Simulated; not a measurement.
# CsHf3Cd: what a guessed cell relaxes into, part 2 of 2

Aim: relax a trial structure of CsHf3Cd and see where it ends.

DFT PBE, scalar-relativistic, plane waves, PAW.

## Step 4: Relaxation on the finer mesh

The end of the coarse run is made exact in the group found at a tolerance of 0.06 Å and reduced to its primitive cell.

Input file input.yaml:

```yaml
crystal:
  lattice:
    - [5.2378533418, 0.0, 0.0]
    - [0.0, 5.2378533418, 0.0]
    - [0.0, 0.0, 5.2378533418]
  atoms:
    - { symbol: Cs, position: [0.5, 0.5, 0.5] }
    - { symbol: Hf, position: [0.0, 0.5, 0.5] }
    - { symbol: Hf, position: [0.5, 0.0, 0.5] }
    - { symbol: Hf, position: [0.5, 0.5, 0.0] }
    - { symbol: Cd, position: [0.0, 0.0, 0.0] }
basis:
  ecutwfc: 420
kpoints:
  mp_grid: { grid: [8, 8, 8] }
hamiltonian:
  xc: pbe
scf:
  occupations: { method: gaussian, width: 0.1 }
output:
  forces: true
  stress: true
  eigenvalues: true
  write_density: true
  write_potential: true
  elf: true
  volumetric_format: npy
relax:
  adjacent_minimum: "off"
  f_tol: 0.01
  max_steps: 80
  cell: { stress_tol: 0.05 }
```

The run is started by

```
$ dft run input.yaml --threads 1 --pin off --max-ram 2560MiB --backend cpu --events-out ev --progress --plain --runs-dir out
```

What it wrote, shortened:

```text
Warning: RAYON_NUM_THREADS=1 ignored (pool sized by the plan → 1); use --threads N
[...]
Pseudopotentials: kind: paw
Pseudopotential: Cs, paw, valence charge 9, recommended cutoff 420 eV (normal), Cs.paw
Pseudopotential: Hf, paw, valence charge 26, recommended cutoff 420 eV (normal), Hf.paw
Pseudopotential: Cd, paw, valence charge 20, recommended cutoff 420 eV (normal), Cd.paw
Functional definition: PBE
[...]
Crystal: 5 atoms, lattice volume = 143.701 Å³
Basis set: ecut = 420 eV, 2801 PW (Γ), exchange–correlation on 72×72×72 points (8 copies of the dense FFT grid, shifted against one another)
Bands: 65, of which v1, the nominal top of the filled ones, is band 54 counted from 1 (53 counted from 0)
Symmetry: 48 space group operations
Space group: Pm-3m (ITA 221), of the structure as read, at distance tolerance 5.2e-5 Å
k-points: 35 of 512
[...]
  atom   3  Hf     0.00000000    -0.00000000     0.00000000
  atom   4  Hf     0.00000000    -0.00000000     0.00000000
  atom   5  Cd     0.00000000    -0.00000000    -0.00000000
[...]
--- Stress (GPa, compression-positive) ---
       -0.003262       0.000000       0.000000
        0.000000      -0.003262       0.000000
        0.000000       0.000000      -0.003262
  P = ⅓ Tr σ = -0.0033 GPa (-0.033 kbar)
--- Band table (eV; the first three rows and the last of 35) ---
[...]
--- Relaxed structure (1 steps of the walk, 1 accepted, 1 SCFs on fresh bases) ---
  F+E_penalty+E_count = -61078.31537293 eV   max|allowed force component| = 6.527e-29 eV/Å   (the final SCF, on the basis selected at the relaxed cell)
  cell:  # Å, volume = 143.7011 Å³
    - [5.2378533418, 0.0, 0.0]
    - [0.0, 5.2378533418, 0.0]
    - [0.0, 0.0, 5.2378533418]
  atoms:
    - { symbol: Cs, position: [0.5, 0.5, 0.5] }
    - { symbol: Hf, position: [0.0, 0.5, 0.5] }
    - { symbol: Hf, position: [0.5, 0.0, 0.5] }
    - { symbol: Hf, position: [0.5, 0.5, 0.0] }
    - { symbol: Cd, position: [0.0, 0.0, 0.0] }
```

Run time: 20 s. Hardware: 1 thread of Intel Xeon 6975P-C (Granite Rapids), shared host; peak memory 0.65 GiB.

Relaxation path:

```
step  energy from step 1 (eV/cell)  largest force component (eV/Å)  pressure (GPa)  volume (Å³)
   1                        0.0000                          0.0000            0.00       143.70
   2                        0.0000                          0.0000            0.00       143.70
```

Step 1 is the start. Step 2 repeats the geometry before it on a plane-wave basis chosen anew for that cell, so its energy need not be comparable with the rows above.

|  | before | after | change |
| --- | --- | --- | --- |
| a (Å) | 5.238 | 5.238 | 0.0 % |
| b (Å) | 5.238 | 5.238 | 0.0 % |
| c (Å) | 5.238 | 5.238 | 0.0 % |
| volume (Å³/atom) | 28.74 | 28.74 | 0.0 % |
| shortest distance (Å) | 2.619 | 2.619 | 0.0 % |
| space group (0.01 Å) | Pm-3m | Pm-3m | same |

Forces and stress were held to the start's 48 operations: a distortion of lower symmetry was not tested.

Density in a lattice plane of the grid's cell (edges 5.24 and 5.24 Å, at 0.500 of the third edge), which holds Cs and Hf.

Values in e/Å³, 12 rows by 12 columns:
```
 0.05  0.06  0.08  0.14  0.76  6.90 14.71  6.90  0.76  0.14  0.08  0.06
 0.07  0.08  0.09  0.13  0.27  0.98  1.79  0.98  0.27  0.13  0.09  0.08
 0.15  0.14  0.13  0.15  0.23  0.40  0.51  0.40  0.23  0.15  0.13  0.14
 1.41  0.76  0.27  0.23  0.43  0.83  1.04  0.83  0.43  0.23  0.27  0.76
15.15  6.90  0.98  0.40  0.83  1.04  0.76  1.04  0.83  0.40  0.98  6.90
32.72 14.71  1.79  0.51  1.04  0.76  0.08  0.76  1.04  0.51  1.79 14.71
15.15  6.90  0.98  0.40  0.83  1.04  0.76  1.04  0.83  0.40  0.98  6.90
 1.41  0.76  0.27  0.23  0.43  0.83  1.04  0.83  0.43  0.23  0.27  0.76
 0.15  0.14  0.13  0.15  0.23  0.40  0.51  0.40  0.23  0.15  0.13  0.14
 0.07  0.08  0.09  0.13  0.27  0.98  1.79  0.98  0.27  0.13  0.09  0.08
 0.05  0.06  0.08  0.14  0.76  6.90 14.71  6.90  0.76  0.14  0.08  0.06
 0.05  0.05  0.07  0.15  1.41 15.15 32.72 15.15  1.41  0.15  0.07  0.05
```
Columns run along the first of these edges and rows up along the second, over one cell in 12 and 12 even steps from the bottom left corner. Atoms in the plane (fractional): Cs at (0.50, 0.50), Hf at (0.00, 0.50), Hf at (0.50, 0.00).

ELF in the same plane.

Ten even steps from ' ' (0.00) to '@' (0.84):
```
----------::....==%%@@@@@@@@@@%%==....::--------
------====--::..--**%%@@@@@@%%**--..::--====----
----====++==--::..--==******==--..::--==++====--
::::::========::::::::::::::::::::::========::::
......::--==----------======----------==--::....
::::::..::::--==++**##%%%%%%##**++==--::::..::::
##**++--::::--++##%%@@@@@@@@@@%%##++--::::--++**
@@@@%%**--::--**@@@@%%******%%@@@@**--::--**%%@@
@@@@@@##==::==##@@@@++..  ..++@@@@##==::==##@@@@
@@@@@@%%++::==%%@@%%==      ==%%@@%%==::++%%@@@@
@@@@@@##==::==##@@@@++..  ..++@@@@##==::==##@@@@
@@@@%%**--::--**@@@@%%******%%@@@@**--::--**%%@@
##**++--::::--++##%%@@@@@@@@@@%%##++--::::--++**
::::::..::::--==++**##%%%%%%##**++==--::::..::::
......::--==----------======----------==--::....
::::::========::::::::::::::::::::::========::::
----====++==--::..--==******==--..::--==++====--
------====--::..--**%%@@@@@@%%**--..::--====----
----------::....==%%@@@@@@@@@@%%==....::--------
--------::....::++%%@@@@@@@@@@%%++::....::------
```
Columns run along the first of these edges and rows up along the second, over one cell in 24 and 20 even steps from the bottom left corner. Atoms in the plane (fractional): Cs at (0.50, 0.50), Hf at (0.00, 0.50), Hf at (0.50, 0.00).

Both are smooth fields of the valence electrons: close to the nuclei they are not physical.

## Step 5: Summary of results

What follows sums up all 2 parts. Changes of volume or cell count from the first structure of part 1.

| quantity | value |
| --- | --- |
| symmetry at the end (tolerance 0.05 Å) | space group Pm-3m (No. 221) |
| conventional cell | a = 5.238 Å, b = 5.238 Å, c = 5.238 Å, α = 90.00°, β = 90.00°, γ = 90.00° |
| volume | 28.74 Å³/atom |
| energy over the elements | +2.20 eV/atom |
| gap on the mesh | none (metal) |

In words: The space group Pm-3m (No. 221) is kept, and the volume per atom grows by 13.7 % from the first guess. The formation energy is positive, so the separate elements lie lower. No finished test with a distortion of lower symmetry is shown, so the end may be a saddle point. Spin-orbit coupling is left out for Hf.
